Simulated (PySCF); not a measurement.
# ClFH₄OSi₂: NMR shifts at several levels of theory

How much do the NMR shifts of ClFH₄OSi₂ (`F[SiH2]O[SiH2]Cl`) depend on the level of theory, and what does each level cost?

Programs: PySCF 2.14.0, with density-fitted response routines of our own. Each step states its level of theory. These are calculated values for one molecule in the gas phase, unless marked as measured. Atoms are numbered from 0 throughout.

### 1 Starting geometry

9 atoms, charge 0, multiplicity 1; geometry from: PBE0-D3(BJ)/def2-SVP.

Bonds of the start (Å): F0–Si1 1.62, Si1–O2 1.65, O2–Si3 1.65, Si3–Cl4 2.06, Si1–H5 1.48, Si1–H6 1.48, Si3–H7 1.48, Si3–H8 1.48.

### 2 Nuclear shieldings: PBE0/pcSseg-2

The job: settings as JSON, then the geometry in Å.

```
{"job": {"kind": "nmr", "xc": "PBE0", "basis": "pcSseg-2", "pop": false}, "charge": 0, "multiplicity": 1}
F     -1.517139     1.835100     0.053384
Si    -1.568938     0.217627     0.024585
O     -0.096690    -0.352621    -0.443997
Si     1.537135    -0.314319    -0.222506
Cl     1.952123    -0.431131     1.795543
H     -2.563006    -0.195949    -0.992224
H     -1.889086    -0.247193     1.395748
H      2.097610     0.961010    -0.734042
H      2.122799    -1.499207    -0.893186
```

Method: GIAO PBE0/pcSseg-2 NMR shielding, non-relativistic, gas phase.

Run with:

```sh
$ OMP_NUM_THREADS=1 python probes_run.py task.json out
```

One launch serves the whole session: the jobs run in the order shown.

The program printed:

```text
coarse grid: 9528 points
cycle   1  E = -1216.2803267777  dE =  3.326e-01  |g| = 9.092e-01  |ddm| = 2.326e+00
cycle   2  E = -1216.0573925613  dE =  2.229e-01  |g| = 1.450e+00  |ddm| = 1.094e+00
cycle   3  E = -1216.4149755384  dE = -3.576e-01  |g| = 1.070e-01  |ddm| = 7.147e-01
cycle   4  E = -1216.4168156457  dE = -1.840e-03  |g| = 6.073e-02  |ddm| = 1.154e-01
cycle   5  E = -1216.4174456921  dE = -6.300e-04  |g| = 1.425e-02  |ddm| = 3.694e-02
cycle   6  E = -1216.4174732500  dE = -2.756e-05  |g| = 4.142e-03  |ddm| = 8.832e-03
cycle   7  E = -1216.4174758145  dE = -2.565e-06  |g| = 8.054e-04  |ddm| = 2.879e-03
final grid: 79904 points
cycle   8  E = -1216.4243567475  dE = -3.977e-05  |g| = 6.374e-03  |ddm| = 1.703e-02
cycle   9  E = -1216.4243492669  dE =  7.481e-06  |g| = 8.551e-03  |ddm| = 6.801e-03
cycle  10  E = -1216.4243615542  dE = -1.229e-05  |g| = 1.321e-03  |ddm| = 4.536e-03
cycle  11  E = -1216.4243618232  dE = -2.690e-07  |g| = 2.168e-04  |ddm| = 6.566e-04
cycle  12  E = -1216.4243618335  dE = -1.039e-08  |g| = 5.084e-05  |ddm| = 2.371e-04
cycle  13  E = -1216.4243618340  dE = -4.791e-10  |g| = 1.723e-05  |ddm| = 4.304e-05
converged SCF energy = -1216.4243618340

GIAO shielding tensors (ppm)
atom      isotropic    diamagn.    paramagn.     s11        s22        s33       span
  0 F      331.685     468.315    -136.630    253.137    347.643    394.274    141.137
  1 Si     374.088     875.485    -501.397    355.457    379.155    387.651     32.194
  2 O      230.807     397.296    -166.489    216.929    226.270    249.223     32.295
  3 Si     363.146     875.561    -512.414    345.225    358.573    385.642     40.417
  4 Cl     892.318    1148.558    -256.241    727.074    939.397   1010.482    283.408
  5 H       26.214      27.989      -1.775     22.943     24.027     31.672      8.729
  6 H       26.055      28.803      -2.748     22.762     24.844     30.558      7.796
  7 H       25.582      28.100      -2.517     22.055     24.017     30.676      8.621
  8 H       25.722      27.502      -1.780     21.928     24.082     31.156      9.228
```

It took 39 s on 1 thread of Intel Xeon Platinum 8259CL at 2.50GHz, shared host; peak memory 1.1 GiB.

Shifts follow as δ = σ(reference) − σ, with reference shieldings (ppm) from runs at the same level and on the same kind of geometry: 1H TMS 31.25, 29Si TMS 341.3, 19F CFCl3 175.8, 17O H2O 328.2, 35Cl HCl 941. The references are single molecules in the gas phase, so shifts against H2O, NH3, PH3, H3PO4 or CFCl3 are not on the usual liquid scales and can be off by tens of ppm. Atoms listed in one row are averaged.

```tsv
atoms	environment	σ (ppm)	δ (ppm)
H7, H8	hydrogen on a silicon bonded to Cl, O	25.65	5.59
H5, H6	hydrogen on a silicon bonded to F, O	26.13	5.11
F0	fluorine bonded to Si	331.7	-155.9
Si3	silicon bonded to Cl, O, 2 H	363.1	-21.9
Si1	silicon bonded to F, O, 2 H	374.1	-32.8
O2	oxygen bonded to 2 Si	230.8	97.3
Cl4	chlorine bonded to Si	892	49
```

### 3 Shielding tensors: mPW1PW91/pcSseg-2

Settings changed since step 2:

```diff
@@ -1,2 +1,2 @@
-{"job": {"kind": "nmr", "xc": "PBE0", "basis": "pcSseg-2", "pop": false}, "charge": 0, "multiplicity": 1}
+{"job": {"kind": "nmr", "xc": "mPW1PW91", "basis": "pcSseg-2", "pop": false}, "charge": 0, "multiplicity": 1}
 F     -1.517139     1.835100     0.053384
```

Level: GIAO mPW1PW91/pcSseg-2 NMR shielding, non-relativistic, gas phase.

The program printed:

```text
coarse grid: 9528 points
cycle   1  E = -1216.8482128012  dE =  3.337e-01  |g| = 9.304e-01  |ddm| = 2.325e+00
cycle   2  E = -1216.6156024309  dE =  2.326e-01  |g| = 1.483e+00  |ddm| = 1.114e+00
cycle   3  E = -1216.9888025618  dE = -3.732e-01  |g| = 1.081e-01  |ddm| = 7.296e-01
cycle   4  E = -1216.9906817321  dE = -1.879e-03  |g| = 6.231e-02  |ddm| = 1.178e-01
cycle   5  E = -1216.9913422115  dE = -6.605e-04  |g| = 1.436e-02  |ddm| = 3.747e-02
cycle   6  E = -1216.9913705842  dE = -2.837e-05  |g| = 4.131e-03  |ddm| = 9.007e-03
cycle   7  E = -1216.9913731311  dE = -2.547e-06  |g| = 8.252e-04  |ddm| = 2.837e-03
final grid: 79904 points
cycle   8  E = -1216.9955633126  dE = -3.231e-05  |g| = 4.355e-03  |ddm| = 1.807e-02
cycle   9  E = -1216.9955606675  dE =  2.645e-06  |g| = 5.289e-03  |ddm| = 4.838e-03
cycle  10  E = -1216.9955653540  dE = -4.687e-06  |g| = 1.087e-03  |ddm| = 3.193e-03
cycle  11  E = -1216.9955655389  dE = -1.848e-07  |g| = 2.013e-04  |ddm| = 5.109e-04
cycle  12  E = -1216.9955655479  dE = -8.998e-09  |g| = 3.749e-05  |ddm| = 2.130e-04
cycle  13  E = -1216.9955655482  dE = -3.183e-10  |g| = 9.676e-06  |ddm| = 3.692e-05
converged SCF energy = -1216.9955655482

GIAO shielding tensors (ppm)
atom      isotropic    diamagn.    paramagn.     s11        s22        s33       span
  0 F      332.546     468.396    -135.850    254.515    348.783    394.341    139.826
  1 Si     374.058     875.592    -501.534    355.724    378.858    387.591     31.867
  2 O      231.648     397.475    -165.827    218.655    227.000    249.290     30.635
  3 Si     362.611     875.676    -513.065    344.843    358.274    384.715     39.872
  4 Cl     892.527    1148.801    -256.273    727.469    938.821   1011.293    283.824
  5 H       26.300      28.052      -1.751     23.033     24.118     31.750      8.716
  6 H       26.143      28.877      -2.734     22.854     24.934     30.640      7.786
  7 H       25.671      28.170      -2.499     22.147     24.106     30.759      8.612
  8 H       25.809      27.563      -1.754     22.019     24.170     31.238      9.219
```

Run time: 35 s. Hardware: 1 thread of Intel Xeon Platinum 8259CL at 2.50GHz, shared host; peak memory 1.1 GiB.

This run: δ F0 -155.4, Si3 -22.6, Si1 -34.1, O2 95.5, H7 5.55, H5 5.07 ppm (means over like atoms).

### 4 Nuclear shieldings: WP04/pcSseg-2

Settings changed since step 3:

```diff
@@ -1,2 +1,2 @@
-{"job": {"kind": "nmr", "xc": "mPW1PW91", "basis": "pcSseg-2", "pop": false}, "charge": 0, "multiplicity": 1}
+{"job": {"kind": "nmr", "xc": "WP04", "basis": "pcSseg-2", "pop": false}, "charge": 0, "multiplicity": 1}
 F     -1.517139     1.835100     0.053384
```

Method: GIAO WP04/pcSseg-2 NMR shielding, non-relativistic, gas phase.

The program printed:

```text
coarse grid: 9528 points
cycle   1  E = -1230.5473199220  dE =  4.009e-01  |g| = 1.398e+00  |ddm| = 2.341e+00
cycle   2  E = -1229.7466719850  dE =  8.006e-01  |g| = 2.484e+00  |ddm| = 1.800e+00
cycle   3  E = -1230.8402126453  dE = -1.094e+00  |g| = 2.399e-01  |ddm| = 1.348e+00
cycle   4  E = -1230.8485423949  dE = -8.330e-03  |g| = 1.431e-01  |ddm| = 2.425e-01
cycle   5  E = -1230.8520921350  dE = -3.550e-03  |g| = 3.634e-02  |ddm| = 9.324e-02
cycle   6  E = -1230.8522762164  dE = -1.841e-04  |g| = 9.361e-03  |ddm| = 2.075e-02
cycle   7  E = -1230.8522905957  dE = -1.438e-05  |g| = 2.278e-03  |ddm| = 7.085e-03
cycle   8  E = -1230.8522916819  dE = -1.086e-06  |g| = 5.693e-04  |ddm| = 2.147e-03
final grid: 79904 points
cycle   9  E = -1230.8544968833  dE = -4.427e-05  |g| = 3.885e-03  |ddm| = 2.158e-02
cycle  10  E = -1230.8544949863  dE =  1.897e-06  |g| = 4.687e-03  |ddm| = 4.540e-03
cycle  11  E = -1230.8544984641  dE = -3.478e-06  |g| = 1.188e-03  |ddm| = 2.634e-03
cycle  12  E = -1230.8544986753  dE = -2.112e-07  |g| = 3.334e-04  |ddm| = 6.507e-04
cycle  13  E = -1230.8544986978  dE = -2.246e-08  |g| = 7.157e-05  |ddm| = 2.970e-04
cycle  14  E = -1230.8544986987  dE = -9.304e-10  |g| = 1.910e-05  |ddm| = 6.260e-05
converged SCF energy = -1230.8544986987

GIAO shielding tensors (ppm)
atom      isotropic    diamagn.    paramagn.     s11        s22        s33       span
  0 F      343.531     471.869    -128.338    271.675    360.387    398.530    126.855
  1 Si     380.408     877.545    -497.137    364.839    379.674    396.711     31.872
  2 O      238.285     399.528    -161.243    226.452    240.143    248.259     21.807
  3 Si     362.345     877.757    -515.412    347.778    361.237    378.021     30.244
  4 Cl     891.631    1152.978    -261.348    730.756    918.026   1026.110    295.353
  5 H       27.262      28.758      -1.496     24.018     25.092     32.676      8.658
  6 H       27.099      29.684      -2.585     23.847     25.860     31.588      7.741
  7 H       26.650      28.987      -2.338     23.162     25.061     31.726      8.564
  8 H       26.795      28.267      -1.473     23.050     25.130     32.205      9.156
```

Wall time 40 s (1 thread of Intel Xeon Platinum 8259CL at 2.50GHz, shared host); peak memory 1.1 GiB.

This run: δ F0 -166.2, Si3 -34.3, Si1 -52.4, O2 75.8, H7 4.89, H5 4.43 ppm (means over like atoms).

### 5 NMR shieldings: B97-2/pcSseg-2

Settings changed since step 4:

```diff
@@ -1,2 +1,2 @@
-{"job": {"kind": "nmr", "xc": "WP04", "basis": "pcSseg-2", "pop": false}, "charge": 0, "multiplicity": 1}
+{"job": {"kind": "nmr", "xc": "B97-2", "basis": "pcSseg-2", "pop": false}, "charge": 0, "multiplicity": 1}
 F     -1.517139     1.835100     0.053384
```

With the program's defaults for keys left out, this is: GIAO B97-2/pcSseg-2 NMR shielding, non-relativistic, gas phase.

The program printed:

```text
coarse grid: 9528 points
cycle   1  E = -1216.8494261990  dE =  3.365e-01  |g| = 9.538e-01  |ddm| = 2.333e+00
cycle   2  E = -1216.5777340512  dE =  2.717e-01  |g| = 1.562e+00  |ddm| = 1.184e+00
cycle   3  E = -1216.9982663351  dE = -4.205e-01  |g| = 1.127e-01  |ddm| = 7.926e-01
cycle   4  E = -1217.0003431570  dE = -2.077e-03  |g| = 6.756e-02  |ddm| = 1.287e-01
cycle   5  E = -1217.0011414859  dE = -7.983e-04  |g| = 1.567e-02  |ddm| = 4.186e-02
cycle   6  E = -1217.0011769536  dE = -3.547e-05  |g| = 4.295e-03  |ddm| = 9.978e-03
cycle   7  E = -1217.0011798162  dE = -2.863e-06  |g| = 1.001e-03  |ddm| = 3.031e-03
final grid: 79904 points
cycle   8  E = -1216.9999421290  dE = -4.990e-05  |g| = 1.132e-02  |ddm| = 2.343e-02
cycle   9  E = -1216.9999268148  dE =  1.531e-05  |g| = 1.393e-02  |ddm| = 1.166e-02
cycle  10  E = -1216.9999555311  dE = -2.872e-05  |g| = 2.478e-03  |ddm| = 7.536e-03
cycle  11  E = -1216.9999563575  dE = -8.264e-07  |g| = 5.582e-04  |ddm| = 1.182e-03
cycle  12  E = -1216.9999564158  dE = -5.832e-08  |g| = 9.762e-05  |ddm| = 3.633e-04
cycle  13  E = -1216.9999564171  dE = -1.321e-09  |g| = 4.047e-05  |ddm| = 8.108e-05
cycle  14  E = -1216.9999564174  dE = -3.097e-10  |g| = 6.951e-06  |ddm| = 3.072e-05
converged SCF energy = -1216.9999564174

GIAO shielding tensors (ppm)
atom      isotropic    diamagn.    paramagn.     s11        s22        s33       span
  0 F      335.473     468.717    -133.245    259.348    351.722    395.348    136.000
  1 Si     384.412     875.716    -491.304    367.030    388.778    397.429     30.399
  2 O      235.033     397.698    -162.664    223.313    230.387    251.400     28.087
  3 Si     372.512     875.787    -503.275    355.357    368.563    393.618     38.261
  4 Cl     897.253    1149.203    -251.950    736.428    941.116   1014.213    277.785
  5 H       26.437      28.168      -1.731     23.168     24.251     31.890      8.722
  6 H       26.274      29.017      -2.742     22.984     25.060     30.780      7.796
  7 H       25.803      28.310      -2.506     22.279     24.232     30.899      8.619
  8 H       25.945      27.678      -1.733     22.158     24.298     31.380      9.222
```

Run time: 39 s. Hardware: 1 thread of Intel Xeon Platinum 8259CL at 2.50GHz, shared host; peak memory 1.1 GiB.

This run: δ F0 -158.1, Si3 -24.9, Si1 -36.8, O2 91.2, H7 5.48, H5 5.00 ppm (means over like atoms).

### 6 Nuclear shieldings: BHandHLYP/pcSseg-2

Settings changed since step 5:

```diff
@@ -1,2 +1,2 @@
-{"job": {"kind": "nmr", "xc": "B97-2", "basis": "pcSseg-2", "pop": false}, "charge": 0, "multiplicity": 1}
+{"job": {"kind": "nmr", "xc": "BHandHLYP", "basis": "pcSseg-2", "pop": false}, "charge": 0, "multiplicity": 1}
 F     -1.517139     1.835100     0.053384
```

Method: GIAO BHandHLYP/pcSseg-2 NMR shielding, non-relativistic, gas phase.

The program printed:

```text
coarse grid: 9528 points
cycle   1  E = -1216.8043816735  dE =  2.828e-01  |g| = 8.669e-01  |ddm| = 2.266e+00
cycle   2  E = -1216.7615537616  dE =  4.283e-02  |g| = 1.034e+00  |ddm| = 8.485e-01
cycle   3  E = -1216.9341428836  dE = -1.726e-01  |g| = 6.709e-02  |ddm| = 4.559e-01
cycle   4  E = -1216.9348952915  dE = -7.524e-04  |g| = 3.782e-02  |ddm| = 7.852e-02
cycle   5  E = -1216.9351521139  dE = -2.568e-04  |g| = 8.021e-03  |ddm| = 2.387e-02
cycle   6  E = -1216.9351610666  dE = -8.953e-06  |g| = 2.841e-03  |ddm| = 4.784e-03
final grid: 79904 points
cycle   7  E = -1216.9358715092  dE = -9.003e-06  |g| = 3.303e-03  |ddm| = 8.908e-03
cycle   8  E = -1216.9358711345  dE =  3.746e-07  |g| = 3.686e-03  |ddm| = 3.202e-03
cycle   9  E = -1216.9358731350  dE = -2.001e-06  |g| = 2.922e-04  |ddm| = 1.551e-03
cycle  10  E = -1216.9358731487  dE = -1.362e-08  |g| = 8.782e-05  |ddm| = 2.529e-04
cycle  11  E = -1216.9358731501  dE = -1.407e-09  |g| = 2.534e-05  |ddm| = 6.794e-05
cycle  12  E = -1216.9358731502  dE = -9.140e-11  |g| = 7.381e-06  |ddm| = 1.328e-05
converged SCF energy = -1216.9358731502

GIAO shielding tensors (ppm)
atom      isotropic    diamagn.    paramagn.     s11        s22        s33       span
  0 F      343.697     469.181    -125.483    271.479    359.494    400.120    128.640
  1 Si     387.763     874.074    -486.311    369.020    388.166    406.102     37.082
  2 O      240.260     398.373    -158.113    230.064    235.889    254.826     24.762
  3 Si     374.436     874.153    -499.717    361.996    369.100    392.212     30.216
  4 Cl     907.850    1148.805    -240.956    751.633    948.377   1023.540    271.907
  5 H       26.706      28.145      -1.439     23.401     24.485     32.231      8.830
  6 H       26.566      28.882      -2.316     23.248     25.343     31.106      7.859
  7 H       26.118      28.205      -2.087     22.589     24.501     31.263      8.674
  8 H       26.242      27.668      -1.427     22.421     24.561     31.743      9.323
```

It took 36 s on 1 thread of Intel Xeon Platinum 8259CL at 2.50GHz, shared host; peak memory 1.1 GiB.

In short: δ F0 -141.7, Si3 -28.7, Si1 -42.0, O2 86.4, H7 5.27, H5 4.81 ppm (means over like atoms).

### 7 Shielding tensors: CAM-B3LYP/pcSseg-2

Settings changed since step 6:

```diff
@@ -1,2 +1,2 @@
-{"job": {"kind": "nmr", "xc": "BHandHLYP", "basis": "pcSseg-2", "pop": false}, "charge": 0, "multiplicity": 1}
+{"job": {"kind": "nmr", "xc": "CAM-B3LYP", "basis": "pcSseg-2", "pop": false}, "charge": 0, "multiplicity": 1}
 F     -1.517139     1.835100     0.053384
```

Level: GIAO CAM-B3LYP/pcSseg-2 NMR shielding, non-relativistic, gas phase.

The program printed:

```text
coarse grid: 9528 points
cycle   1  E = -1216.8400667405  dE =  3.003e-01  |g| = 9.498e-01  |ddm| = 2.263e+00
cycle   2  E = -1216.7333061028  dE =  1.068e-01  |g| = 1.280e+00  |ddm| = 9.722e-01
cycle   3  E = -1216.9923171286  dE = -2.590e-01  |g| = 7.979e-02  |ddm| = 5.439e-01
cycle   4  E = -1216.9934266311  dE = -1.110e-03  |g| = 4.319e-02  |ddm| = 9.130e-02
cycle   5  E = -1216.9937372165  dE = -3.106e-04  |g| = 1.106e-02  |ddm| = 2.663e-02
cycle   6  E = -1216.9937529974  dE = -1.578e-05  |g| = 4.248e-03  |ddm| = 6.396e-03
cycle   7  E = -1216.9937556758  dE = -2.678e-06  |g| = 5.141e-04  |ddm| = 2.227e-03
final grid: 79904 points
cycle   8  E = -1216.9944432125  dE = -1.615e-05  |g| = 1.632e-03  |ddm| = 1.032e-02
cycle   9  E = -1216.9944433571  dE = -1.446e-07  |g| = 9.307e-04  |ddm| = 1.497e-03
cycle  10  E = -1216.9944434595  dE = -1.023e-07  |g| = 3.523e-04  |ddm| = 6.921e-04
cycle  11  E = -1216.9944434748  dE = -1.539e-08  |g| = 9.976e-05  |ddm| = 1.628e-04
cycle  12  E = -1216.9944434761  dE = -1.274e-09  |g| = 2.125e-05  |ddm| = 4.962e-05
cycle  13  E = -1216.9944434762  dE = -6.025e-11  |g| = 6.521e-06  |ddm| = 1.702e-05
converged SCF energy = -1216.9944434762

GIAO shielding tensors (ppm)
atom      isotropic    diamagn.    paramagn.     s11        s22        s33       span
  0 F      332.792     468.880    -136.089    255.841    348.377    394.157    138.316
  1 Si     365.940     874.980    -509.040    345.296    371.403    381.121     35.826
  2 O      230.305     397.922    -167.617    218.275    224.868    247.772     29.497
  3 Si     354.422     875.031    -520.609    337.805    349.195    376.265     38.460
  4 Cl     889.556    1148.856    -259.300    722.808    933.958   1011.900    289.092
  5 H       26.383      28.051      -1.669     23.123     24.207     31.818      8.696
  6 H       26.229      28.772      -2.543     22.957     25.040     30.691      7.735
  7 H       25.802      28.094      -2.292     22.303     24.248     30.855      8.552
  8 H       25.935      27.574      -1.638     22.157     24.313     31.336      9.179
```

Wall time 51 s (1 thread of Intel Xeon Platinum 8259CL at 2.50GHz, shared host); peak memory 1.1 GiB.

This run: δ F0 -146.8, Si3 -25.5, Si1 -37.0, O2 99.5, H7 5.47, H5 5.03 ppm (means over like atoms).

### 8 Shielding tensors: wB97X-D/pcSseg-2

Settings changed since step 7:

```diff
@@ -1,2 +1,2 @@
-{"job": {"kind": "nmr", "xc": "CAM-B3LYP", "basis": "pcSseg-2", "pop": false}, "charge": 0, "multiplicity": 1}
+{"job": {"kind": "nmr", "xc": "wB97X-D", "basis": "pcSseg-2", "pop": false}, "charge": 0, "multiplicity": 1}
 F     -1.517139     1.835100     0.053384
```

Method: GIAO wB97X-D/pcSseg-2 NMR shielding, non-relativistic, gas phase.

The program printed:

```text
coarse grid: 9528 points
cycle   1  E = -1216.7716291698  dE =  2.814e-01  |g| = 9.386e-01  |ddm| = 2.265e+00
cycle   2  E = -1216.7244065773  dE =  4.722e-02  |g| = 1.134e+00  |ddm| = 9.067e-01
cycle   3  E = -1216.9247405504  dE = -2.003e-01  |g| = 6.952e-02  |ddm| = 4.639e-01
cycle   4  E = -1216.9256578492  dE = -9.173e-04  |g| = 3.962e-02  |ddm| = 8.372e-02
cycle   5  E = -1216.9259301190  dE = -2.723e-04  |g| = 9.706e-03  |ddm| = 2.545e-02
cycle   6  E = -1216.9259442147  dE = -1.410e-05  |g| = 4.160e-03  |ddm| = 7.459e-03
cycle   7  E = -1216.9259469367  dE = -2.722e-06  |g| = 5.315e-04  |ddm| = 2.732e-03
final grid: 79904 points
cycle   8  E = -1216.9392896728  dE = -9.788e-05  |g| = 8.156e-03  |ddm| = 2.721e-02
cycle   9  E = -1216.9392876469  dE =  2.026e-06  |g| = 9.234e-03  |ddm| = 7.452e-03
cycle  10  E = -1216.9392993306  dE = -1.168e-05  |g| = 7.488e-04  |ddm| = 3.500e-03
cycle  11  E = -1216.9392994122  dE = -8.161e-08  |g| = 2.733e-04  |ddm| = 6.136e-04
cycle  12  E = -1216.9392994242  dE = -1.200e-08  |g| = 9.459e-05  |ddm| = 1.985e-04
cycle  13  E = -1216.9392994257  dE = -1.552e-09  |g| = 3.749e-05  |ddm| = 7.031e-05
cycle  14  E = -1216.9392994260  dE = -2.799e-10  |g| = 6.926e-06  |ddm| = 3.041e-05
converged SCF energy = -1216.9392994260

GIAO shielding tensors (ppm)
atom      isotropic    diamagn.    paramagn.     s11        s22        s33       span
  0 F      334.846     468.086    -133.240    258.012    351.420    395.104    137.092
  1 Si     375.320     875.292    -499.972    356.137    380.645    389.178     33.041
  2 O      234.842     397.744    -162.901    222.553    230.397    251.577     29.024
  3 Si     364.003     875.438    -511.435    346.849    358.354    386.805     39.955
  4 Cl     895.928    1148.777    -252.849    731.595    941.276   1014.912    283.317
  5 H       26.413      28.105      -1.692     23.144     24.231     31.863      8.719
  6 H       26.259      28.876      -2.616     22.970     25.055     30.753      7.783
  7 H       25.818      28.176      -2.358     22.313     24.249     30.892      8.579
  8 H       25.953      27.609      -1.656     22.173     24.314     31.371      9.198
```

Run time: 50 s. Hardware: 1 thread of Intel Xeon Platinum 8259CL at 2.50GHz, shared host; peak memory 1.1 GiB.

This run: δ F0 -148.4, Si3 -23.3, Si1 -34.6, O2 92.0, H7 5.47, H5 5.02 ppm (means over like atoms).

(Continued in part 2 of 2.)
